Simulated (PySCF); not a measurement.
# SbAt (triplet): the SCF solver's settings

Aim: find out which solver settings change the answer for SbAt (triplet).

Program: PySCF 2.14.0. Level of theory: each script names its method and basis. These are calculated values, not measurements.

2 further runs of the same task are left out: 2 for a known fault of the program.

## (1) The starting structure

SbAt (triplet): 2 atoms, charge 0, spin multiplicity 3.

Bond lengths: Sb1–At2 2.929 Å.

## (2) The run that the others are compared with

File input.py:

```python
from pyscf import gto, scf, mp

mol = gto.M(
    atom='Sb 0 0 0; At 0 0 2.929',
    basis='sbkjc',
    ecp={'Sb': 'sbkjc', 'At': 'sbkjc'},
    charge=0,
    spin=2,
    verbose=4,
)
mf = scf.UHF(mol)
mf.kernel()
mp.MP2(mf).kernel()
mf.dip_moment()
print('orbital energies (hartree):', [e[max(0, n-3):n+3].round(4) for e, n in zip(mf.mo_energy, mol.nelec)])
```

Launch:

```console
$ OMP_NUM_THREADS=1 python input.py
```

The log of this run is left out.

In short: E(SCF) = -16.225573 Eh, 11 cycles, E(MP2) − E(SCF) = -0.02891 Eh, ⟨S²⟩ = 2.107, μ = 2.63 D (of the SCF density).

The bond length is a typed value, not an optimised one. The triplet is typed in the script; nothing here shows that it is the ground state.

## (3) Convergence threshold 1e-11 hartree

Edit 1 changes convergence threshold: default → 1e-11 hartree.

Changes to input.py since step 2:

```diff
@@ -11,2 +11,3 @@
 mf = scf.UHF(mol)
+mf.conv_tol = 1e-11
 mf.kernel()
```

Launch:

```console
$ OMP_NUM_THREADS=1 python input.py
```

Output:

```text
PySCF version 2.14.0

[INPUT] verbose = 4
[INPUT] num. atoms = 2
[INPUT] num. electrons = 12
[INPUT] charge = 0
[INPUT] spin (= nelec alpha-beta = 2S) = 2
[INPUT] symmetry False subgroup None
[INPUT] Mole.unit = angstrom
[INPUT] Symbol           X                Y                Z      unit          X                Y                Z       unit  Magmom
[INPUT]  1 Sb     0.000000000000   0.000000000000   0.000000000000 AA    0.000000000000   0.000000000000   0.000000000000 Bohr   0.0
[INPUT]  2 At     0.000000000000   0.000000000000   2.929000000000 AA    0.000000000000   0.000000000000   5.535007818851 Bohr   0.0

nuclear repulsion = 6.32338763475589
number of shells = 8
number of NR pGTOs = 40
number of NR cGTOs = 16
basis = sbkjc
ecp = {'Sb': 'sbkjc', 'At': 'sbkjc'}

******** <class 'pyscf.scf.uhf.UHF'> ********
method = UHF
initial guess = minao
damping factor = 0
level_shift factor = 0
DIIS = <class 'pyscf.scf.diis.CDIIS'>
diis_start_cycle = 1
diis_space = 8
diis_damp = 0
SCF conv_tol = 1e-11
SCF conv_tol_grad = None
SCF max_cycles = 50
direct_scf = True
direct_scf_tol = 1e-13
number electrons alpha = 7  beta = 5
Set gradient conv threshold to 3.16228e-06
init E= -15.726732978092
[... the frontier-level lines of each cycle are left out ...]

cycle= 1 E= -16.1933059593784  delta_E= -0.467  |g|= 0.124  |ddm|= 1.54
cycle= 2 E= -16.2196588974766  delta_E= -0.0264  |g|= 0.0447  |ddm|= 0.465
cycle= 3 E= -16.2231185643313  delta_E= -0.00346  |g|= 0.0161  |ddm|= 0.114
cycle= 4 E= -16.224190120669  delta_E= -0.00107  |g|= 0.00851  |ddm|= 0.0788
cycle= 5 E= -16.2246653823544  delta_E= -0.000475  |g|= 0.0065  |ddm|= 0.0477
cycle= 6 E= -16.2252099478474  delta_E= -0.000545  |g|= 0.00432  |ddm|= 0.0771
cycle= 7 E= -16.2255649322719  delta_E= -0.000355  |g|= 0.00116  |ddm|= 0.111
cycle= 8 E= -16.2255711191261  delta_E= -6.19e-06  |g|= 0.000444  |ddm|= 0.00784
cycle= 9 E= -16.2255733825753  delta_E= -2.26e-06  |g|= 5.54e-05  |ddm|= 0.00932
cycle= 10 E= -16.2255733900346  delta_E= -7.46e-09  |g|= 1.1e-05  |ddm|= 0.000299
cycle= 11 E= -16.2255733903963  delta_E= -3.62e-10  |g|= 4.12e-06  |ddm|= 0.000128
cycle= 12 E= -16.225573390496  delta_E= -9.98e-11  |g|= 7.89e-07  |ddm|= 6.88e-05
cycle= 13 E= -16.2255733905023  delta_E= -6.3e-12  |g|= 1.42e-07  |ddm|= 1.59e-05
Extra cycle  E= -16.2255733905024  delta_E= -5.68e-14  |g|= 6.99e-08  |ddm|= 5.32e-07
converged SCF energy = -16.2255733905024  <S^2> = 2.1068249  2S+1 = 3.0703908

******** <class 'pyscf.mp.ump2.UMP2'> ********
nocc = (np.int64(7), np.int64(5)), nmo = (16, 16)
E(UMP2) = -16.2544872843383  E_corr = -0.028913893835919
E(SCS-UMP2) = -16.2554892229849  E_corr = -0.0299158324824993
E_corr(same-spin) = -0.00551635398531167
E_corr(oppo-spin) = -0.0233975398506073
Dipole moment(X, Y, Z, Debye):  0.00000, -0.00000, -2.62819
orbital energies (hartree): [array([-0.3816, -0.3242, -0.3242, -0.0145,  0.2246,  0.2246]), array([-0.3732, -0.3557, -0.3557, -0.0013, -0.0013,  0.0212])]
```

Wall time 0.81 s (1 thread of Arm Neoverse V1, shared host); peak memory 0.14 GiB.

Outcome: E(SCF) = -16.225573 Eh (no change), 13 cycles, E(MP2) − E(SCF) = -0.02891 Eh, ⟨S²⟩ = 2.107, μ = 2.63 D (of the SCF density).

## (4) Level shift 0.5 hartree

Edit 2 changes level shift: none → 0.5 hartree.

Changes to input.py since step 2:

```diff
@@ -11,2 +11,3 @@
 mf = scf.UHF(mol)
+mf.level_shift = 0.5
 mf.kernel()
```

Launch:

```console
$ OMP_NUM_THREADS=1 python input.py
```

Output:

```text
PySCF version 2.14.0

[INPUT] verbose = 4
[INPUT] num. atoms = 2
[INPUT] num. electrons = 12
[INPUT] charge = 0
[INPUT] spin (= nelec alpha-beta = 2S) = 2
[INPUT] symmetry False subgroup None
[INPUT] Mole.unit = angstrom
[INPUT] Symbol           X                Y                Z      unit          X                Y                Z       unit  Magmom
[INPUT]  1 Sb     0.000000000000   0.000000000000   0.000000000000 AA    0.000000000000   0.000000000000   0.000000000000 Bohr   0.0
[INPUT]  2 At     0.000000000000   0.000000000000   2.929000000000 AA    0.000000000000   0.000000000000   5.535007818851 Bohr   0.0

nuclear repulsion = 6.32338763475589
number of shells = 8
number of NR pGTOs = 40
number of NR cGTOs = 16
basis = sbkjc
ecp = {'Sb': 'sbkjc', 'At': 'sbkjc'}

******** <class 'pyscf.scf.uhf.UHF'> ********
method = UHF
initial guess = minao
damping factor = 0
level_shift factor = 0.5
DIIS = <class 'pyscf.scf.diis.CDIIS'>
diis_start_cycle = 1
diis_space = 8
diis_damp = 0
SCF conv_tol = 1e-09
SCF conv_tol_grad = None
SCF max_cycles = 50
direct_scf = True
direct_scf_tol = 1e-13
number electrons alpha = 7  beta = 5
Set gradient conv threshold to 3.16228e-05
init E= -15.726732978092
[... the frontier-level lines of each cycle are left out ...]

cycle= 1 E= -16.1851408586267  delta_E= -0.458  |g|= 0.148  |ddm|= 1.36
cycle= 2 E= -16.2151389017209  delta_E= -0.03  |g|= 0.0654  |ddm|= 0.294
cycle= 3 E= -16.2210765128115  delta_E= -0.00594  |g|= 0.034  |ddm|= 0.116
cycle= 4 E= -16.2229819592819  delta_E= -0.00191  |g|= 0.019  |ddm|= 0.0651
cycle= 5 E= -16.223796329632  delta_E= -0.000814  |g|= 0.0123  |ddm|= 0.0447
cycle= 6 E= -16.224367173479  delta_E= -0.000571  |g|= 0.00873  |ddm|= 0.0447
cycle= 7 E= -16.2248670614909  delta_E= -0.0005  |g|= 0.00667  |ddm|= 0.0549
cycle= 8 E= -16.2251665566777  delta_E= -0.000299  |g|= 0.00526  |ddm|= 0.0438
cycle= 9 E= -16.2254059501504  delta_E= -0.000239  |g|= 0.00389  |ddm|= 0.0501
cycle= 10 E= -16.2255072894967  delta_E= -0.000101  |g|= 0.00275  |ddm|= 0.0326
cycle= 11 E= -16.2255490155307  delta_E= -4.17e-05  |g|= 0.00181  |ddm|= 0.0212
cycle= 12 E= -16.2255650725983  delta_E= -1.61e-05  |g|= 0.00117  |ddm|= 0.0136
cycle= 13 E= -16.2255704788385  delta_E= -5.41e-06  |g|= 0.000724  |ddm|= 0.00764
cycle= 14 E= -16.2255724503839  delta_E= -1.97e-06  |g|= 0.000442  |ddm|= 0.00474
cycle= 15 E= -16.2255730797143  delta_E= -6.29e-07  |g|= 0.000262  |ddm|= 0.00257
cycle= 16 E= -16.2255732909407  delta_E= -2.11e-07  |g|= 0.000153  |ddm|= 0.00148
cycle= 17 E= -16.2255733587291  delta_E= -6.78e-08  |g|= 8.81e-05  |ddm|= 0.000824
cycle= 18 E= -16.225573379921  delta_E= -2.12e-08  |g|= 5.02e-05  |ddm|= 0.000438
cycle= 19 E= -16.2255733869311  delta_E= -7.01e-09  |g|= 2.9e-05  |ddm|= 0.000247
cycle= 20 E= -16.2255733893125  delta_E= -2.38e-09  |g|= 1.68e-05  |ddm|= 0.000141
cycle= 21 E= -16.2255733901058  delta_E= -7.93e-10  |g|= 9.71e-06  |ddm|= 7.95e-05
Extra cycle  E= -16.2255733903636  delta_E= -2.58e-10  |g|= 3.94e-06  |ddm|= 4.9e-05
converged SCF energy = -16.2255733903636  <S^2> = 2.1067898  2S+1 = 3.070368

******** <class 'pyscf.mp.ump2.UMP2'> ********
nocc = (np.int64(7), np.int64(5)), nmo = (16, 16)
E(UMP2) = -16.2544885781459  E_corr = -0.0289151877823384
E(SCS-UMP2) = -16.2554905635544  E_corr = -0.0299171731908839
E_corr(same-spin) = -0.00551659863221795
E_corr(oppo-spin) = -0.0233985891501205
Dipole moment(X, Y, Z, Debye):  0.00000, -0.00000, -2.62834
orbital energies (hartree): [array([-0.3816, -0.3242, -0.3242, -0.0145,  0.2246,  0.2246]), array([-0.3732, -0.3557, -0.3557, -0.0013, -0.0013,  0.0212])]
```

Run time: 0.81 s. Hardware: 1 thread of Arm Neoverse V1, shared host.

Outcome: E(SCF) = -16.225573 Eh (no change), 21 cycles, E(MP2) − E(SCF) = -0.02892 Eh, ⟨S²⟩ = 2.107, μ = 2.63 D (of the SCF density).

## (5) Second-order solver on

Edit 3 changes second-order solver: off → on.

Changes to input.py since step 2:

```diff
@@ -11,2 +11,3 @@
 mf = scf.UHF(mol)
+mf = mf.newton()
 mf.kernel()
```

Launch:

```console
$ OMP_NUM_THREADS=1 python input.py
```

Output:

```text
PySCF version 2.14.0

[INPUT] verbose = 4
[INPUT] num. atoms = 2
[INPUT] num. electrons = 12
[INPUT] charge = 0
[INPUT] spin (= nelec alpha-beta = 2S) = 2
[INPUT] symmetry False subgroup None
[INPUT] Mole.unit = angstrom
[INPUT] Symbol           X                Y                Z      unit          X                Y                Z       unit  Magmom
[INPUT]  1 Sb     0.000000000000   0.000000000000   0.000000000000 AA    0.000000000000   0.000000000000   0.000000000000 Bohr   0.0
[INPUT]  2 At     0.000000000000   0.000000000000   2.929000000000 AA    0.000000000000   0.000000000000   5.535007818851 Bohr   0.0

nuclear repulsion = 6.32338763475589
number of shells = 8
number of NR pGTOs = 40
number of NR cGTOs = 16
basis = sbkjc
ecp = {'Sb': 'sbkjc', 'At': 'sbkjc'}

******** <class 'pyscf.soscf.newton_ah.SecondOrderUHF'> ********
method = SecondOrderUHF
initial guess = minao
damping factor = 0
level_shift factor = 0
DIIS = <class 'pyscf.scf.diis.CDIIS'>
diis_start_cycle = 1
diis_space = 8
diis_damp = 0
SCF conv_tol = 1e-09
SCF conv_tol_grad = None
SCF max_cycles = 50
direct_scf = True
direct_scf_tol = 1e-13
number electrons alpha = 7  beta = 5
******** <class 'pyscf.scf.uhf.UHF'> Newton solver flags ********
SCF tol = 1e-09
conv_tol_grad = None
max. SCF cycles = 50
direct_scf = True
direct_scf_tol = 1e-13
max_cycle_inner = 12
max_stepsize = 0.05
ah_start_tol = 1e+09
ah_level_shift = 0
ah_conv_tol = 1e-12
ah_lindep = 1e-14
ah_start_cycle = 1
ah_max_cycle = 40
ah_grad_trust_region = 2.5
kf_interval = 4
kf_trust_region = 5
canonicalization = True
Set conv_tol_grad to 3.16228e-05
[... the frontier-level lines of each cycle are left out ...]

Initial guess E= -16.1933059593784  |g|= 0.123699
macro= 0  E= -16.2253770286415  delta_E= -0.0320711  |g|= 0.00744632  4 KF 13 JK
macro= 1  E= -16.2255733800923  delta_E= -0.000196351  |g|= 0.00047809  2 KF 10 JK
macro= 2  E= -16.2255733904428  delta_E= -1.03505e-08  |g|= 3.20327e-05  1 KF 5 JK
macro= 3  E= -16.2255733904428  delta_E= 0  |g|= 5.95638e-06  1 KF 2 JK
Canonicalize SCF orbitals
macro X = 4  E=-16.2255733904428  |g|= 5.95638e-06  total 9 KF 35 JK
converged SCF energy = -16.2255733904428  <S^2> = 2.1068208  2S+1 = 3.0703881

******** <class 'pyscf.mp.ump2.UMP2'> ********
nocc = (np.int64(7), np.int64(5)), nmo = (16, 16)
E(UMP2) = -16.2544872649052  E_corr = -0.0289138744623903
E(SCS-UMP2) = -16.2554892340157  E_corr = -0.0299158435728886
E_corr(same-spin) = -0.00551631436382284
E_corr(oppo-spin) = -0.0233975600985675
Dipole moment(X, Y, Z, Debye):  0.00000, -0.00000, -2.62821
orbital energies (hartree): [array([-0.3816, -0.3242, -0.3242, -0.0145,  0.2246,  0.2246]), array([-0.3732, -0.3557, -0.3557, -0.0013, -0.0013,  0.0212])]
```

Run time: 0.79 s. Hardware: 1 thread of Arm Neoverse V1, shared host.

This run: E(SCF) = -16.225573 Eh (no change), 4 macro-iterations, E(MP2) − E(SCF) = -0.02891 Eh, ⟨S²⟩ = 2.107, μ = 2.63 D (of the SCF density).

## (6) DIIS space 4

Edit 4 changes DIIS space: default → 4.

Changes to input.py since step 2:

```diff
@@ -11,2 +11,3 @@
 mf = scf.UHF(mol)
+mf.diis_space = 4
 mf.kernel()
```

Launch:

```console
$ OMP_NUM_THREADS=1 python input.py
```

Output:

```text
PySCF version 2.14.0

[INPUT] verbose = 4
[INPUT] num. atoms = 2
[INPUT] num. electrons = 12
[INPUT] charge = 0
[INPUT] spin (= nelec alpha-beta = 2S) = 2
[INPUT] symmetry False subgroup None
[INPUT] Mole.unit = angstrom
[INPUT] Symbol           X                Y                Z      unit          X                Y                Z       unit  Magmom
[INPUT]  1 Sb     0.000000000000   0.000000000000   0.000000000000 AA    0.000000000000   0.000000000000   0.000000000000 Bohr   0.0
[INPUT]  2 At     0.000000000000   0.000000000000   2.929000000000 AA    0.000000000000   0.000000000000   5.535007818851 Bohr   0.0

nuclear repulsion = 6.32338763475589
number of shells = 8
number of NR pGTOs = 40
number of NR cGTOs = 16
basis = sbkjc
ecp = {'Sb': 'sbkjc', 'At': 'sbkjc'}

******** <class 'pyscf.scf.uhf.UHF'> ********
method = UHF
initial guess = minao
damping factor = 0
level_shift factor = 0
DIIS = <class 'pyscf.scf.diis.CDIIS'>
diis_start_cycle = 1
diis_space = 4
diis_damp = 0
SCF conv_tol = 1e-09
SCF conv_tol_grad = None
SCF max_cycles = 50
direct_scf = True
direct_scf_tol = 1e-13
number electrons alpha = 7  beta = 5
Set gradient conv threshold to 3.16228e-05
init E= -15.726732978092
[... the frontier-level lines of each cycle are left out ...]

cycle= 1 E= -16.1933059593784  delta_E= -0.467  |g|= 0.124  |ddm|= 1.54
cycle= 2 E= -16.2196588974766  delta_E= -0.0264  |g|= 0.0447  |ddm|= 0.465
cycle= 3 E= -16.2231185643313  delta_E= -0.00346  |g|= 0.0161  |ddm|= 0.114
cycle= 4 E= -16.224190120669  delta_E= -0.00107  |g|= 0.00851  |ddm|= 0.0788
cycle= 5 E= -16.2246653823544  delta_E= -0.000475  |g|= 0.0065  |ddm|= 0.0477
cycle= 6 E= -16.2251977535249  delta_E= -0.000532  |g|= 0.00439  |ddm|= 0.0749
cycle= 7 E= -16.2255502596947  delta_E= -0.000353  |g|= 0.00146  |ddm|= 0.0995
cycle= 8 E= -16.2255718004085  delta_E= -2.15e-05  |g|= 0.000413  |ddm|= 0.0218
cycle= 9 E= -16.2255733802864  delta_E= -1.58e-06  |g|= 5.86e-05  |ddm|= 0.00774
cycle= 10 E= -16.22557338922  delta_E= -8.93e-09  |g|= 1.5e-05  |ddm|= 0.000519
cycle= 11 E= -16.2255733901668  delta_E= -9.47e-10  |g|= 6.33e-06  |ddm|= 9.94e-05
Extra cycle  E= -16.225573390295  delta_E= -1.28e-10  |g|= 3.93e-06  |ddm|= 2.48e-05
converged SCF energy = -16.225573390295  <S^2> = 2.1067766  2S+1 = 3.0703593

******** <class 'pyscf.mp.ump2.UMP2'> ********
nocc = (np.int64(7), np.int64(5)), nmo = (16, 16)
E(UMP2) = -16.2544887002328  E_corr = -0.0289153099378237
E(SCS-UMP2) = -16.2554907355394  E_corr = -0.0299173452444822
E_corr(same-spin) = -0.00551656924719942
E_corr(oppo-spin) = -0.0233987406906243
Dipole moment(X, Y, Z, Debye):  0.00000, -0.00000, -2.62840
orbital energies (hartree): [array([-0.3816, -0.3242, -0.3242, -0.0145,  0.2246,  0.2246]), array([-0.3732, -0.3557, -0.3557, -0.0013, -0.0013,  0.0212])]
```

It took 0.81 s on 1 thread of Arm Neoverse V1, shared host.

This run: E(SCF) = -16.225573 Eh (no change), 11 cycles, E(MP2) − E(SCF) = -0.02892 Eh, ⟨S²⟩ = 2.107, μ = 2.63 D (of the SCF density).

## (7) Comparison

```tsv
run	E(SCF) (hartree)	from base (eV)	cycles	gap, α spin (eV)	SCF dipole (D)	after the SCF
base	-16.225573	0	11	8.43	2.63	MP2 correlation -0.787 eV
convergence threshold 1e-11 hartree	-16.225573	0.0000	13	8.43	2.63	MP2 correlation -0.787 eV
level shift 0.5 hartree	-16.225573	0.0000	21	8.43	2.63	MP2 correlation -0.787 eV
second-order solver on	-16.225573	0.0000	4 macro	8.43	2.63	MP2 correlation -0.787 eV
DIIS space 4	-16.225573	0.0000	11	8.43	2.63	MP2 correlation -0.787 eV
```

Wall time on 1 thread of Arm Neoverse V1, shared host, start-up included: base 0.84 s; convergence threshold 1e-11 hartree 0.81 s; level shift 0.5 hartree 0.81 s; second-order solver on 0.79 s; DIIS space 4 0.81 s.

Distance from each run's final energy (log10 hartree) by cycle:

```tsv
run	cycle 1	cycle 2	cycle 3	cycle 5	cycle 8	cycle 12
base	-1.5	-2.2	-2.6	-3.0	-5.6	done
convergence threshold 1e-11 hartree	-1.5	-2.2	-2.6	-3.0	-5.6	< -11
level shift 0.5 hartree	-1.4	-2.0	-2.3	-2.8	-3.4	-5.1
second-order solver on	-3.7	-8.0	< -11	done	done	done
DIIS space 4	-1.5	-2.2	-2.6	-3.0	-5.8	done
```

In words: The SCF energy stays the same, to the digits that matter, with convergence threshold 1e-11 hartree or level shift 0.5 hartree or second-order solver on or DIIS space 4. The base needs 11 cycles and the run with level shift 0.5 hartree needs 21.
